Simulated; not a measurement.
**CdAs: one candidate structure**

Where does CdAs go from the start given, random cell with space group P2/m (No. 10)?

Program: an electronic-structure code. Level of theory: DFT PBE, scalar-relativistic, plane waves, PAW. These are calculated values, not measurements.

## 1. The starting structure

Symmetry: P2/m, No. 10, monoclinic system. The conventional cell has a = 5.176 Å, b = 3.832 Å, c = 6.371 Å, α = 90.00°, β = 101.31°, γ = 90.00°. Cd (site symmetry m) has 2 As at 2.27 to 2.79 Å as nearest neighbours. As (site symmetry m) has 2 Cd at 2.27 to 2.79 Å and 1 As at 2.57 Å as nearest neighbours.

As a file:

```
CELL_PARAMETERS angstrom
5.17566 0.00000 0.00000
0.00000 3.83204 0.00000
-1.24933 0.00000 6.24721
ATOMIC_POSITIONS crystal
Cd 0.75000 0.50000 0.32166
Cd 0.25000 0.50000 0.67834
As 0.33333 0.50000 0.12500
As 0.66667 0.50000 0.87500
```

## 2. Coarse relaxation

Contents of input.yaml:

```yaml
crystal:
  lattice:
    - [5.1756580959, 0.0, 0.0]
    - [0.0, 3.8320445165, 0.0]
    - [-1.2493333374, 0.0, 6.2472098594]
  atoms:
    - { symbol: Cd, position: [0.75, 0.5, 0.3216613903] }
    - { symbol: Cd, position: [0.25, 0.5, 0.6783386097] }
    - { symbol: As, position: [0.3333333333, 0.5, 0.125] }
    - { symbol: As, position: [0.6666666667, 0.5, 0.875] }
basis:
  ecutwfc: 420
kpoints:
  mp_grid: { grid: [4, 4, 4] }
hamiltonian:
  xc: pbe
scf:
  occupations: { method: gaussian, width: 0.1 }
  lower_state_search: "off"
output:
  forces: true
  stress: true
  eigenvalues: true
relax:
  adjacent_minimum: "off"
  f_tol: 0.04
  max_steps: 70
  cell: { stress_tol: 0.4 }
```

Started as:

```bash
> dft run input.yaml --threads 1 --pin off --max-ram 2560MiB --backend cpu --events-out ev --progress --plain --runs-dir out
```

The log of the run:

```text
Warning: RAYON_NUM_THREADS=1 ignored (pool sized by the plan → 1); use --threads N
Engine: dft, x86_64-unknown-linux-gnu
Pseudopotentials: kind: paw
Pseudopotential: Cd, paw, valence charge 20, recommended cutoff 420 eV (normal), Cd.paw
Pseudopotential: As, paw, valence charge 15, recommended cutoff 420 eV (normal), As.paw
Functional definition: PBE
  parameter kappa = 0.804
  parameter beta = 0.06672455060314922
  exchange = pbe_x(kappa = kappa, mu = beta*pi^2/3)
  correlation = pbe_c(beta = beta)
Crystal: 4 atoms, lattice volume = 123.903 Å³
Basis set: ecut = 420 eV, 2449 PW (Γ), exchange–correlation on 72×54×90 points (8 copies of the dense FFT grid, shifted against one another)
Bands: 42, of which v1, the nominal top of the filled ones, is band 35 counted from 1 (34 counted from 0)
Symmetry: 4 space group operations
Space group: P2/m (ITA 10), of the structure as read, at distance tolerance 5.0e-5 Å
k-points: 30 of 64
Non-local potential: Cd, projectors of the file, l = 0: 3, l = 1: 2, l = 2: 2, l = 3: 1
Non-local potential: As, projectors of the file, l = 0: 2, l = 1: 2, l = 2: 3, l = 3: 1
PAW form: soft (Blöchl's): semilocal exchange-correlation on the pseudo side does not see the compensation charge
PAW one-centre angular grid: Cd, 590 points (default); XC on 64 Gauss nodes
PAW one-centre angular grid: As, 590 points (default); XC on 64 Gauss nodes
Initial density: superposition of atomic densities (neutral atoms: chi_scale 0, normalization atom), corrected by the library's trained network
Initial wavefunctions: pseudopotential atomic-orbital guess
Functional: x = pbe(κ = 0.804, μ = 0.2195149727645171), c = pbe(β = 0.06672455060314922)
SCF iter   1: F=—  HF=-26218.048556 eV  |F-HF|=—  |Δ(HF+E_count)|=         —  Δρ=3.93e-3  dr2=3.50e-2  ethr=1.77e-3  ⟨swp⟩=6.4  Hψ=4846  notcnv=0  defer=1
preconditioner: auto → LDOS  [metal: Δε(μ)=0.017 eV  Ē_g=10.627 eV  σ=0.100 eV  W_gap=0.09  n_scr=32 (ndim 8)  ℏωp=19.5 eV  f_vac=0.143  D(μ)=3.19/eV (n_scr^D=22)  β→1.0]
SCF iter   2: F=—  HF=-26218.042079 eV  |F-HF|=—  |Δ(HF+E_count)|=   6.48e-3  Δρ=1.70e-3  dr2=3.36e-3  ethr=5.00e-5  ⟨swp⟩=2.0  Hψ=2038  notcnv=0  defer=16
SCF iter   3: F=—  HF=-26218.041973 eV  |F-HF|=—  |Δ(HF+E_count)|=   1.06e-4  Δρ=5.38e-4  dr2=6.43e-4  ethr=4.79e-6  ⟨swp⟩=2.0  Hψ=2013  notcnv=0  defer=16
SCF iter   4: F=—  HF=-26218.041899 eV  |F-HF|=—  |Δ(HF+E_count)|=   7.39e-5  Δρ=1.98e-4  dr2=7.59e-5  ethr=9.19e-7  ⟨swp⟩=2.0  Hψ=2010  notcnv=0  defer=16
SCF iter   5: F=—  HF=-26218.041894 eV  |F-HF|=—  |Δ(HF+E_count)|=   4.54e-6  Δρ=6.97e-5  dr2=5.09e-6  ethr=1.08e-7  ⟨swp⟩=2.0  Hψ=1713  notcnv=0  defer=16
SCF iter   6: F=—  HF=-26218.041896 eV  |F-HF|=—  |Δ(HF+E_count)|=   1.68e-6  Δρ=2.48e-5  dr2=8.72e-7  ethr=7.27e-9  ⟨swp⟩=2.0  Hψ=2191  notcnv=0  defer=16
SCF iter   7: F=—  HF=-26218.041897 eV  |F-HF|=—  |Δ(HF+E_count)|=   5.50e-7  Δρ=9.38e-6  dr2=1.65e-7  ethr=1.25e-9  ⟨swp⟩=2.0  Hψ=1710  notcnv=0  defer=16
SCF iter   8: F=-26218.041897 eV  HF=-26218.041897 eV  |F-HF|=6.73e-10  |Δ(HF+E_count)|=   7.46e-8  Δρ=2.75e-6  dr2=1.10e-8  ethr=1.43e-10  ⟨swp⟩=8.4  Hψ=4828  notcnv=0
SCF 1 converged in 8 iterations: F = -26218.041897 eV  dr2 = 1.10e-8
relax step   1: F+E_penalty+E_count = -26218.04189670 eV  Δ(F+E_penalty+E_count) = +0.000e0 eV  max|allowed force component| = 3.490e0 eV/Å  Δτ_max = 0.0000 Å  P = +5.745 GPa  Ω = 123.903 Å³  (8 SCF iters, dr2 threshold 1.00e-7 eV, accepted)
Crystal: 4 atoms, lattice volume = 122.988 Å³
Basis set: ecut = 420 eV, 2437 PW (Γ), exchange–correlation on 72×54×90 points (8 copies of the dense FFT grid, shifted against one another)
Initial density: handed on by an earlier stage of this run
Initial wavefunctions: those handed on with the density
iter 1 solved again at ethr=2.73e-4 eV; its pass at ethr=3.10e-3 eV (dr2=1.91e-1 eV) is discarded
SCF iter   1: F=—  HF=-26219.242348 eV  |F-HF|=—  |Δ(HF+E_count)|=         —  Δρ=1.14e-2  dr2=1.97e-1  ethr=2.73e-4  ⟨swp⟩=1.0  Hψ=5570  notcnv=0
preconditioner: auto → LDOS  [metal: Δε(μ)=0.016 eV  Ē_g=10.526 eV  σ=0.100 eV  W_gap=0.09  n_scr=32 (ndim 8)  ℏωp=19.5 eV  f_vac=0.132  D(μ)=3.75/eV (n_scr^D=26)  β→1.0]
SCF iter   2: F=—  HF=-26219.237686 eV  |F-HF|=—  |Δ(HF+E_count)|=   4.66e-3  Δρ=9.40e-3  dr2=1.22e-1  ethr=2.73e-4  ⟨swp⟩=3.0  Hψ=2594  notcnv=0
SCF iter   3: F=—  HF=-26219.197258 eV  |F-HF|=—  |Δ(HF+E_count)|=   4.04e-2  Δρ=1.48e-3  dr2=3.43e-3  ethr=1.74e-4  ⟨swp⟩=2.0  Hψ=2135  notcnv=0  defer=50
SCF iter   4: F=—  HF=-26219.197297 eV  |F-HF|=—  |Δ(HF+E_count)|=   3.91e-5  Δρ=6.45e-4  dr2=6.69e-4  ethr=4.90e-6  ⟨swp⟩=2.0  Hψ=1717  notcnv=0  defer=50
SCF iter   5: F=—  HF=-26219.197164 eV  |F-HF|=—  |Δ(HF+E_count)|=   1.33e-4  Δρ=2.23e-4  dr2=6.14e-5  ethr=9.56e-7  ⟨swp⟩=2.0  Hψ=1787  notcnv=0  defer=50
SCF iter   6: F=—  HF=-26219.197139 eV  |F-HF|=—  |Δ(HF+E_count)|=   2.49e-5  Δρ=8.40e-5  dr2=9.16e-6  ethr=8.77e-8  ⟨swp⟩=2.0  Hψ=1869  notcnv=0  defer=50
SCF iter   7: F=—  HF=-26219.197141 eV  |F-HF|=—  |Δ(HF+E_count)|=   1.48e-6  Δρ=2.17e-5  dr2=7.41e-7  ethr=1.31e-8  ⟨swp⟩=2.0  Hψ=1721  notcnv=0  defer=50
SCF iter   8: F=-26219.197141 eV  HF=-26219.197141 eV  |F-HF|=4.96e-9  |Δ(HF+E_count)|=   1.09e-7  Δρ=5.87e-6  dr2=7.23e-8  ethr=5.71e-10  ⟨swp⟩=8.8  Hψ=5030  notcnv=0
SCF 2 converged in 8 iterations: F = -26219.197141 eV  dr2 = 7.23e-8
relax step   2: F+E_penalty+E_count = -26219.19714063 eV  Δ(F+E_penalty+E_count) = -1.155e0 eV  max|allowed force component| = 7.025e-1 eV/Å  Δτ_max = 0.1943 Å  P = +0.972 GPa  Ω = 122.988 Å³  energy of the carried Pulay correction = +1.932e-4 eV  (8 SCF iters, dr2 threshold 4.00e-7 eV, accepted)
Crystal: 4 atoms, lattice volume = 118.395 Å³
Basis set: ecut = 420 eV, 2305 PW (Γ), exchange–correlation on 72×54×90 points (8 copies of the dense FFT grid, shifted against one another)
iter 1 solved again at ethr=1.22e-4 eV; its pass at ethr=3.10e-3 eV (dr2=8.51e-2 eV) is discarded
SCF iter   1: F=—  HF=-26219.524786 eV  |F-HF|=—  |Δ(HF+E_count)|=         —  Δρ=5.52e-3  dr2=8.48e-2  ethr=1.22e-4  ⟨swp⟩=1.1  Hψ=5908  notcnv=0
preconditioner: auto → LDOS  [metal: Δε(μ)=0.062 eV  Ē_g=10.472 eV  σ=0.100 eV  W_gap=0.32  n_scr=34 (ndim 8)  ℏωp=19.9 eV  f_vac=0.101  D(μ)=2.36/eV (n_scr^D=10)  β→1.0]
SCF iter   2: F=—  HF=-26219.515723 eV  |F-HF|=—  |Δ(HF+E_count)|=   9.06e-3  Δρ=3.84e-3  dr2=2.69e-2  ethr=1.21e-4  ⟨swp⟩=2.9  Hψ=2017  notcnv=0
SCF iter   3: F=—  HF=-26219.508137 eV  |F-HF|=—  |Δ(HF+E_count)|=   7.59e-3  Δρ=8.66e-4  dr2=2.07e-3  ethr=3.85e-5  ⟨swp⟩=2.0  Hψ=2052  notcnv=0  defer=17
SCF iter   4: F=—  HF=-26219.507735 eV  |F-HF|=—  |Δ(HF+E_count)|=   4.02e-4  Δρ=1.87e-4  dr2=8.35e-5  ethr=2.95e-6  ⟨swp⟩=2.2  Hψ=1953  notcnv=0  defer=17
SCF iter   5: F=—  HF=-26219.507731 eV  |F-HF|=—  |Δ(HF+E_count)|=   3.24e-6  Δρ=7.19e-5  dr2=8.11e-6  ethr=1.19e-7  ⟨swp⟩=2.0  Hψ=2226  notcnv=0  defer=17
SCF iter   6: F=—  HF=-26219.507733 eV  |F-HF|=—  |Δ(HF+E_count)|=   1.94e-6  Δρ=2.41e-5  dr2=7.38e-7  ethr=1.16e-8  ⟨swp⟩=2.0  Hψ=2095  notcnv=0  defer=17
SCF iter   7: F=-26219.507734 eV  HF=-26219.507734 eV  |F-HF|=5.49e-9  |Δ(HF+E_count)|=   7.78e-7  Δρ=8.56e-6  dr2=8.42e-8  ethr=5.71e-10  ⟨swp⟩=8.9  Hψ=5746  notcnv=0
SCF 3 converged in 7 iterations: F = -26219.507734 eV  dr2 = 8.42e-8
relax step   3: F+E_penalty+E_count = -26219.50773407 eV  Δ(F+E_penalty+E_count) = -3.106e-1 eV  max|allowed force component| = 3.513e-1 eV/Å  Δτ_max = 0.0915 Å  P = -0.005 GPa  Ω = 118.395 Å³  energy of the carried Pulay correction = +1.185e-3 eV  (7 SCF iters, dr2 threshold 4.00e-7 eV, accepted)
[... from here on, the SCF cycles and remarks between the steps are left out ...]
relax step   4: F+E_penalty+E_count = -26219.77226277 eV  Δ(F+E_penalty+E_count) = -2.645e-1 eV  max|allowed force component| = 1.721e-1 eV/Å  Δτ_max = 0.0866 Å  P = -0.982 GPa  Ω = 113.848 Å³  energy of the carried Pulay correction = +2.204e-3 eV  (7 SCF iters, dr2 threshold 4.00e-7 eV, accepted)
relax step   5: F+E_penalty+E_count = -26219.98132703 eV  Δ(F+E_penalty+E_count) = -2.091e-1 eV  max|allowed force component| = 1.751e-1 eV/Å  Δτ_max = 0.0676 Å  P = -1.445 GPa  Ω = 108.287 Å³  energy of the carried Pulay correction = +3.506e-3 eV  (7 SCF iters, dr2 threshold 4.00e-7 eV, accepted)
relax step   6: F+E_penalty+E_count = -26220.14227589 eV  Δ(F+E_penalty+E_count) = -1.609e-1 eV  max|allowed force component| = 1.564e-1 eV/Å  Δτ_max = 0.0850 Å  P = -0.729 GPa  Ω = 101.596 Å³  energy of the carried Pulay correction = +5.157e-3 eV  (8 SCF iters, dr2 threshold 4.00e-7 eV, accepted)
relax step   7: F+E_penalty+E_count = -26220.11855900 eV  Δ(F+E_penalty+E_count) = +2.372e-2 eV  max|allowed force component| = 5.755e-1 eV/Å  Δτ_max = 0.1731 Å  P = +3.087 GPa  Ω = 95.197 Å³  energy of the carried Pulay correction = +6.831e-3 eV  (7 SCF iters, dr2 threshold 4.00e-7 eV, rejected (line search))
relax step   8: F+E_penalty+E_count = -26220.18158218 eV  Δ(F+E_penalty+E_count) = -3.931e-2 eV  max|allowed force component| = 1.287e-1 eV/Å  Δτ_max = 0.0629 Å  P = +0.117 GPa  Ω = 99.758 Å³  energy of the carried Pulay correction = +5.628e-3 eV  (9 SCF iters, accepted)
relax step   9: F+E_penalty+E_count = -26220.20442300 eV  Δ(F+E_penalty+E_count) = -2.284e-2 eV  max|allowed force component| = 5.613e-2 eV/Å  Δτ_max = 0.0552 Å  P = +0.158 GPa  Ω = 100.929 Å³  energy of the carried Pulay correction = +5.327e-3 eV  (6 SCF iters, dr2 threshold 4.00e-7 eV, accepted)
relax step  10: F+E_penalty+E_count = -26220.20907041 eV  Δ(F+E_penalty+E_count) = -4.647e-3 eV  max|allowed force component| = 1.449e-1 eV/Å  Δτ_max = 0.0436 Å  P = +0.363 GPa  Ω = 102.834 Å³  energy of the carried Pulay correction = +4.844e-3 eV  (6 SCF iters, dr2 threshold 4.00e-7 eV, accepted)
relax step  11: F+E_penalty+E_count = -26220.21204772 eV  Δ(F+E_penalty+E_count) = -2.977e-3 eV  max|allowed force component| = 7.454e-2 eV/Å  Δτ_max = 0.0293 Å  P = -0.185 GPa  Ω = 103.094 Å³  energy of the carried Pulay correction = +4.779e-3 eV  (6 SCF iters, dr2 threshold 4.00e-7 eV, accepted)
relax step  12: F+E_penalty+E_count = -26220.21259173 eV  Δ(F+E_penalty+E_count) = -5.440e-4 eV  max|allowed force component| = 2.352e-2 eV/Å  Δτ_max = 0.0068 Å  P = +0.106 GPa  Ω = 102.893 Å³  energy of the carried Pulay correction = +4.829e-3 eV  (5 SCF iters, dr2 threshold 3.47e-7 eV, accepted)
Basis set: ecut = 420 eV, 1995 PW (Γ), exchange–correlation on 72×48×96 points (8 copies of the dense FFT grid, shifted against one another)
Initial wavefunctions: pseudopotential atomic-orbital guess (no wavefunctions were taken with the density)
iter 1 solved again at ethr=8.79e-8 eV; its pass at ethr=3.10e-3 eV (dr2=6.15e-5 eV) is discarded
SCF iter   1: F=—  HF=-26220.211129 eV  |F-HF|=—  |Δ(HF+E_count)|=         —  Δρ=2.51e-4  dr2=8.90e-6  ethr=8.79e-8  ⟨swp⟩=3.0  Hψ=7513  notcnv=0
preconditioner: auto → LDOS  [metal: Δε(μ)=0.065 eV  Ē_g=10.802 eV  σ=0.100 eV  W_gap=0.36  n_scr=32 (ndim 8)  ℏωp=21.3 eV  f_vac=0.052  D(μ)=1.09/eV (n_scr^D=4)  β→1.0]
SCF iter   2: F=—  HF=-26220.211129 eV  |F-HF|=—  |Δ(HF+E_count)|=   6.88e-7  Δρ=1.06e-4  dr2=7.31e-6  ethr=1.27e-8  ⟨swp⟩=2.0  Hψ=2311  notcnv=0
SCF iter   3: F=—  HF=-26220.211135 eV  |F-HF|=—  |Δ(HF+E_count)|=   5.66e-6  Δρ=4.62e-5  dr2=1.52e-6  ethr=1.04e-8  ⟨swp⟩=2.0  Hψ=2310  notcnv=0
SCF iter   4: F=—  HF=-26220.211146 eV  |F-HF|=—  |Δ(HF+E_count)|=   1.07e-5  Δρ=8.85e-6  dr2=5.59e-8  ethr=2.17e-9  ⟨swp⟩=2.0  Hψ=2014  notcnv=0
SCF iter   5: F=-26220.211146 eV  HF=-26220.211146 eV  |F-HF|=3.53e-10  |Δ(HF+E_count)|=   2.48e-8  Δρ=1.78e-6  dr2=2.05e-9  ethr=3.66e-12  ⟨swp⟩=3.0  Hψ=5312  notcnv=0
SCF 13 converged in 5 iterations: F = -26220.211146 eV  dr2 = 2.05e-9
relax step  13: F+E_penalty+E_count = -26220.21114559 eV  Δ(F+E_penalty+E_count) = +1.446e-3 eV  max|allowed force component| = 2.355e-2 eV/Å  Δτ_max = 0.0000 Å  P = +0.103 GPa  Ω = 102.893 Å³  stress off target by 2.24e-1 GPa  SCF on the basis re-selected at this cell (its energy is not comparable with the rows above)  (5 SCF iters)
basis re-selected at this cell: Δ(F+E_penalty+E_count) = +1.446e-3 eV, ΔP = -0.003 GPa vs the last step (what re-selecting the basis moved, of the pressure what is left beyond the Pulay correction that the steps carried, after the strain that the cell walked since its last selection, with what the two solves' SCF thresholds leave and, on support functions, any second-order correction that the steps lacked; it is no measure of the basis error at this ecutwfc). The dense FFT grid was sized anew with the basis: this SCF ran on 36×24×48 points, the steps before it on 36×27×45, so part of this shift can come from that change (see relax.cell in the input reference). This SCF's stress stands 2.24e-1 GPa from its target on what of the cell is left free (relax.cell.stress_tol is 4.00e-1 GPa) and its largest allowed force component is 2.35e-2 eV/Å (relax.f_tol is 4.00e-2 eV/Å): within both
SCF converged after 5 iterations
Free energy (F): -26220.211146 eV
Harris-Foulkes:  -26220.211146 eV  (|F-HF|=3.53e-10)
Internal energy: -26220.205684 eV  (E = F + TS)
E sigma→0 (E₀):  -26220.208415 eV
Entropy (-TS):   -0.005462 eV (-1.365 meV/atom)
Fermi energy:    9.692707 eV
--- Per-component energies (eV) ---
  E_band       = -1457.464443
  E_kinetic    = 1212.484013
  E_local      = -10782.380878  (includes V_loc(G=0)·N_el)
  E_nonlocal   = -1277.804858
  E_hartree    = 5300.572852
  E_xc         = -510.871133
  E_vxc        = -600.193803  (∫ρ·V_xc dr)
  E_paw        = -11833.180387  (= ΣΔE_a)
  E_vpaw       = -610.709566  (= ΣTr[D̂ρ^β])
  E_aug_tail   = 0.000042  (compensation charges beyond the density's cutoff)
  E_ewald      = -8329.025336
  E_smearing   = -0.005462  (= −TS)
  E_closure    = -0.000000  (closes the sum)
  Σ components = -26220.211146   (vs F -26220.211146, Δ=0.00e0)
--- Forces (eV/Å), atoms counted from 1 ---
  atom   1  Cd     0.01177033     0.00000000     0.01266884
  atom   2  Cd    -0.01177033    -0.00000000    -0.01266884
  atom   3  As    -0.02354535     0.00000000     0.00462801
  atom   4  As     0.02354535    -0.00000000    -0.00462801
  max |Σ_I F_I| component: 3.47e-18 eV/Å
--- Stress (GPa, compression-positive) ---
        0.123278       0.000000       0.052144
        0.000000      -0.011864      -0.000000
        0.052143      -0.000000       0.197172
  P = ⅓ Tr σ = 0.1029 GPa (1.029 kbar)
--- Band table (eV; the first three rows and the last of 30) ---
  k-point 0: bands = ["-93.0220", "-93.0170", "-54.1061", "-54.0730", "-54.0725", "-54.0540", "-54.0484", "-54.0406", "-26.2658", "-26.2048", "-26.2045", "-26.1950", "-26.1856", "-26.1800", "-26.1737", "-26.1500", "-26.1207", "-26.0889", "-3.5295", "-0.2286", "0.3061", "0.6413", "0.7039", "0.9186", "1.0781", "1.1603", "1.3772", "1.4303", "1.5290", "1.6193", "3.7587", "5.6081", "5.8349", "8.0180", "10.6716", "11.8461", "11.9770", "12.2939", "13.2178", "14.8355", "15.6108", "16.1620"]
  k-point 1: bands = ["-93.0220", "-93.0170", "-54.1061", "-54.0730", "-54.0725", "-54.0540", "-54.0484", "-54.0406", "-26.2658", "-26.2048", "-26.2045", "-26.1950", "-26.1856", "-26.1800", "-26.1737", "-26.1500", "-26.1207", "-26.0889", "-3.5087", "-0.3190", "0.3550", "0.6450", "0.7552", "0.9190", "1.0723", "1.1605", "1.3776", "1.3866", "1.4296", "1.6191", "3.6757", "5.7334", "6.3554", "8.1169", "10.3562", "10.9156", "11.5743", "12.3146", "14.2434", "14.6540", "14.8024", "17.6908"]
  k-point 2: bands = ["-93.0220", "-93.0170", "-54.1061", "-54.0730", "-54.0725", "-54.0540", "-54.0484", "-54.0406", "-26.2658", "-26.2048", "-26.2045", "-26.1950", "-26.1856", "-26.1800", "-26.1737", "-26.1499", "-26.1207", "-26.0889", "-3.4873", "-0.4008", "0.3908", "0.6488", "0.8475", "0.9045", "1.0716", "1.1606", "1.2293", "1.3781", "1.4289", "1.6190", "3.6014", "5.7716", "7.5621", "7.7543", "9.5583", "10.1668", "12.3357", "12.3539", "13.0711", "14.7687", "15.7987", "17.7186"]
  k-point 29: bands = ["-93.0188", "-93.0165", "-54.0890", "-54.0887", "-54.0846", "-54.0821", "-54.0650", "-54.0398", "-26.2495", "-26.2158", "-26.1960", "-26.1881", "-26.1777", "-26.1769", "-26.1749", "-26.1582", "-26.1169", "-26.0832", "-1.4653", "0.5317", "0.5705", "0.5727", "0.6883", "1.0724", "1.1082", "1.1111", "1.3872", "1.4701", "1.7411", "2.1377", "5.1660", "6.7617", "6.8686", "7.5437", "10.1029", "10.2734", "10.2812", "11.3033", "11.3327", "14.0745", "15.2583", "15.4536"]
--- Relaxed structure (12 steps of the walk, 11 accepted, 1 SCFs on fresh bases) ---
  F+E_penalty+E_count = -26220.21114559 eV   max|allowed force component| = 2.355e-2 eV/Å   (the final SCF, on the basis selected at the relaxed cell)
  cell:  # Å, volume = 102.8932 Å³
    - [5.024269397176442, 1.5193284656181498e-17, 0.06842447111611288]
    - [1.1249070567560303e-17, 3.0001823176673486, 7.898566355698675e-17]
    - [-1.1301993128224865, 1.2509932366012498e-16, 6.810607126820041]
  atoms:
    - { symbol: Cd, position: [0.7405486585453214, 0.4999999999999999, 0.4039663137331051] }
    - { symbol: Cd, position: [0.25945134145467863, 0.4999999999999999, 0.5960336862668949] }
    - { symbol: As, position: [0.3245111018099523, 0.4999999999999999, 0.09646458392684029] }
    - { symbol: As, position: [0.6754888981900474, 0.49999999999999994, 0.9035354160731596] }
```

It took 3.7 min on 1 thread of Intel Xeon at 2.50GHz (Skylake/Cascade Lake), shared host; peak memory 0.48 GiB.

Relaxation path:

```
step  E - E(step 1) (eV/cell)  largest force component (eV/Å)  pressure (GPa)  volume (Å³)
   1                   0.0000                          3.4895            5.74       123.90
   2                  -1.1552                          0.7025            0.97       122.99
   3                  -1.4658                          0.3513            0.00       118.39
   4                  -1.7304                          0.1721           -0.98       113.85
   5                  -1.9394                          0.1751           -1.45       108.29
   6                  -2.1004                          0.1564           -0.73       101.60
   7                  -2.0767                          0.5755            3.09        95.20
   8                  -2.1397                          0.1287            0.12        99.76
   9                  -2.1625                          0.0561            0.16       100.93
  10                  -2.1672                          0.1449            0.36       102.83
  11                  -2.1702                          0.0745           -0.18       103.09
  12                  -2.1707                          0.0235            0.11       102.89
  13                  -2.1692                          0.0235            0.10       102.89
```

Step 1 is the start. Step 13 repeats the geometry before it on a plane-wave basis chosen anew for that cell, so its energy need not be comparable with the rows above. Step 7 was tried and not accepted.

|  | before | after | change |
| --- | --- | --- | --- |
| a (Å) | 5.176 | 5.025 | -2.9 % |
| b (Å) | 3.832 | 3.000 | -21.7 % |
| c (Å) | 6.371 | 6.904 | +8.4 % |
| β (°) | 101.31 | 98.64 | -2.6 % |
| volume (Å³/atom) | 30.98 | 25.72 | -17.0 % |
| shortest distance (Å) | 2.272 | 2.364 | +4.1 % |
| space group (0.01 Å) | P2/m | P2/m | same |

The run keeps the 4 symmetry operations of the start, so it could not have lowered the symmetry.

(Continued in part 2 of 4.)
